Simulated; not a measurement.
# TaSi2Ge3: a trial structure relaxed, part 4 of 4

Where does this trial cell of TaSi2Ge3 go when cell and atoms are let free?

DFT PBE, scalar-relativistic, plane waves, PAW. Earlier steps stand in the parts before.

## (5) A further run, with the input changed

Input file input.yaml:

```yaml
crystal:
  lattice:
    - [4.3779449549, 0.0, 0.0]
    - [-2.1889724774, 3.7914115473, 0.0]
    - [0.0, 0.0, 10.0225267872]
  atoms:
    - { symbol: Ta, position: [0.0, 0.0, 0.5] }
    - { symbol: Si, position: [0.3333333333, 0.6666666667, 0.0] }
    - { symbol: Si, position: [0.6666666667, 0.3333333333, 0.0] }
    - { symbol: Ge, position: [0.0, 0.0, 0.7425707784] }
    - { symbol: Ge, position: [0.0, 0.0, 0.2574292216] }
    - { symbol: Ge, position: [0.0, 0.0, 0.0] }
basis:
  ecutwfc: 420
kpoints:
  mp_grid: { grid: [12, 12, 4] }
hamiltonian:
  xc: pbe
scf:
  occupations: { method: gaussian, width: 0.1 }
  max_iter: 5
output:
  forces: true
  eigenvalues: true
  stress: true
```

The run is started by

```sh
$ dft run input.yaml --threads 1 --pin off --max-ram 2560MiB --backend cpu --events-out ev --progress --plain --runs-dir out
```

What it wrote:

```text
Warning: RAYON_NUM_THREADS=1 ignored (pool sized by the plan → 1); use --threads N
Engine: dft, aarch64-unknown-linux-gnu
Pseudopotentials: kind: paw
Pseudopotential: Ta, paw, valence charge 13, recommended cutoff 420 eV (normal), Ta.paw
Pseudopotential: Si, paw, valence charge 4, recommended cutoff 420 eV (normal), Si.paw
Pseudopotential: Ge, paw, valence charge 14, recommended cutoff 420 eV (normal), Ge.paw
Functional definition: PBE
  parameter kappa = 0.804
  parameter beta = 0.06672455060314922
  exchange = pbe_x(kappa = kappa, mu = beta*pi^2/3)
  correlation = pbe_c(beta = beta)
Crystal: 6 atoms, lattice volume = 166.360 Å³
Basis set: ecut = 420 eV, 3267 PW (Γ), exchange–correlation on 60×60×144 points (8 copies of the dense FFT grid, shifted against one another)
Bands: 38, of which v1, the nominal top of the filled ones, is band 32 counted from 1 (31 counted from 0)
Symmetry: 24 space group operations
Space group: P6/mmm (ITA 191), of the structure as read, at distance tolerance 5.5e-5 Å
k-points: 57 of 576
Non-local potential: Ta, projectors of the file, l = 0: 3, l = 1: 2, l = 2: 2, l = 3: 1
Non-local potential: Si, projectors of the file, l = 0: 2, l = 1: 2, l = 2: 2
Non-local potential: Ge, projectors of the file, l = 0: 2, l = 1: 2, l = 2: 3, l = 3: 1
PAW form: soft (Blöchl's): semilocal exchange-correlation on the pseudo side does not see the compensation charge
PAW one-centre angular grid: Ta, 590 points (default); XC on 64 Gauss nodes
PAW one-centre angular grid: Si, 110 points (default); XC on 64 Gauss nodes
PAW one-centre angular grid: Ge, 590 points (default); XC on 64 Gauss nodes
Initial density: superposition of atomic densities (neutral atoms: chi_scale 0, normalization atom), corrected by the library's trained network
Initial wavefunctions: pseudopotential atomic-orbital guess
Functional: x = pbe(κ = 0.804, μ = 0.2195149727645171), c = pbe(β = 0.06672455060314922)
SCF iter   1: F=—  HF=-24079.442716 eV  |F-HF|=—  |Δ(HF+E_count)|=         —  Δρ=8.60e-3  dr2=4.95e-1  ethr=1.77e-3  ⟨swp⟩=5.6  Hψ=9002  notcnv=0
preconditioner: auto → Kerker (q_TF=auto, 2.321 Å⁻¹)  [metal: Δε(μ)=0.020 eV  Ē_g=5.675 eV  σ=0.100 eV  W_gap=0.11  n_scr=36 (ndim 8)  ℏωp=14.4 eV  f_vac=0.003  D(μ)=4.96/eV (n_scr^D=36)]
SCF iter   2: F=—  HF=-24079.405652 eV  |F-HF|=—  |Δ(HF+E_count)|=   3.71e-2  Δρ=4.23e-3  dr2=1.58e-1  ethr=7.86e-4  ⟨swp⟩=1.0  Hψ=2626  notcnv=0  defer=2
SCF iter   3: F=—  HF=-24079.393257 eV  |F-HF|=—  |Δ(HF+E_count)|=   1.24e-2  Δρ=9.98e-4  dr2=2.12e-3  ethr=2.50e-4  ⟨swp⟩=5.5  Hψ=12963  notcnv=0
SCF iter   4: F=—  HF=-24079.392779 eV  |F-HF|=—  |Δ(HF+E_count)|=   4.78e-4  Δρ=3.93e-4  dr2=7.89e-4  ethr=3.36e-6  ⟨swp⟩=3.6  Hψ=11283  notcnv=0
SCF iter   5: F=—  HF=-24079.392555 eV  |F-HF|=—  |Δ(HF+E_count)|=   2.25e-4  Δρ=1.85e-4  dr2=6.33e-4  ethr=1.25e-6  ⟨swp⟩=3.2  Hψ=7654  notcnv=0
Error: did not converge after 5 iterations: dr2 = 6.33e-4 (threshold 1.00e-7), under the density mixer `msr1`, which `scf.mixing.algorithm: auto` chose by the deck's other keys (type `scf.mixing.algorithm: msr1` to keep it); raise `scf.max_iter`, which need not help a stalled SCF, or adjust the mixing (`scf.mixing`) or, under a smearing, its width (`scf.occupations.width`, in either direction: another width is another result); this SCF holds its density and magnetisation to the symmetry operations that it keeps, and cannot end on a state that breaks one of them: if the state sought breaks one, re-run with `crystal.symmetry.detect: false`, without `crystal.symmetry.time_reversal: true`, on a non-collinear deck whose state breaks time reversal, with `crystal.symmetry.time_reversal: false` beside it (there exact exchange or a DFT+U term alone can polarise the run; a magnetic state wants starting moments), where the deck allows it (that run may end on another state, and need not converge either); this run sums exchange and correlation on more points than the dense box has (`basis.xc_grid`), where a deck that converges on the dense box may not converge: try another level (where the key is left out runs that use forces, runs that use the stress, dielectric runs by a finite field, finite-displacement phonons, runs of phonons.displacement_patterns under a GGA or a meta-GGA, phonons by method: dfpt, dielectric runs by the response, runs on support functions, runs on PAW files under a meta-GGA or a hybrid on one, runs at kind: all_electron or under a hybrid on a GGA, runs under a text's formulas of a gradient, and runs on PAW files that evaluate rPW86 or Becke's exchange or LYP's correlation can take a finer level, which can go by the root key accuracy; a number is taken as typed), or, where it is served, `1`, the dense box, on which forces and the stress change with where the atoms sit on the grid; a lower level also moves a field's Born charges, by the response (dielectric, § Limitations, in the input reference) or by a finite field; under a meta-GGA, try another mixer (`scf.mixing.algorithm: anderson` or `broyden`); mind that the stability of the state on which such a run converges can go unchecked at the default of `scf.lower_state_search`; see `basis.xc_grid`, Limitations — the other mixer that `auto` picks from is left to try (`scf.mixing.algorithm: broyden`); it can need more iterations, either can converge an SCF that the other leaves open, and the two can end on different states; the input reference at `scf.mixing.algorithm` says more, and from which start to try it
```

Wall time 18 s (1 thread of Arm Neoverse V2, shared host); peak memory 0.53 GiB.

Residual by cycle in both runs. The quantity is the density residual dr2, in eV.

| cycle | this run | step 4 |
| --- | --- | --- |
| 1 | 0.495 | 0.451 |
| 2 | 0.158 | 0.137 |
| 3 | 0.00212 | 0.00191 |
| 4 | 7.9e-4 | 5.7e-4 |
| 5 | 6.3e-4 | 5.0e-4 |
| 6 | - | 4.9e-5 |
| 7 | - | 3.5e-6 |
| 8 | - | 1.4e-6 |
| 9 | - | 2.6e-8 |

## (6) What went wrong

The SCF did not converge in 5 cycles. The density residual dr2 fell from 0.495 to 6.3e-4 eV (threshold 1.0e-7) and was still falling. Its numbers are not properties of the system.

In the input, scf.max_iter is 5. The cap on SCF cycles is too low for this system: the loop was cut off before the input and output densities agreed.

Fix: delete scf.max_iter (the default then holds).

## (7) Results

The summary covers parts 1 to 4. Changes of volume or cell count from the first structure of part 1.

| quantity | value |
| --- | --- |
| symmetry at the end (tolerance 0.05 Å) | space group P6/mmm (No. 191) |
| conventional cell | a = 4.378 Å, b = 4.378 Å, c = 10.023 Å, α = 90.00°, β = 90.00°, γ = 120.00° |
| volume | 27.73 Å³/atom |
| energy over the elements | +1.57 eV/atom |
| gap on the mesh | none (metal) |

What this shows: The space group P6/mmm (No. 191) is kept, and the volume per atom grows by 50.7 % from the first guess. The formation energy is positive, so the separate elements lie lower. No finished test with a distortion of lower symmetry is shown, so the end may be a saddle point. Spin-orbit coupling is left out for Ta. Where forces pass 15 eV/Å atoms stand far too close, the PAW spheres overlap strongly and those numbers are rough.
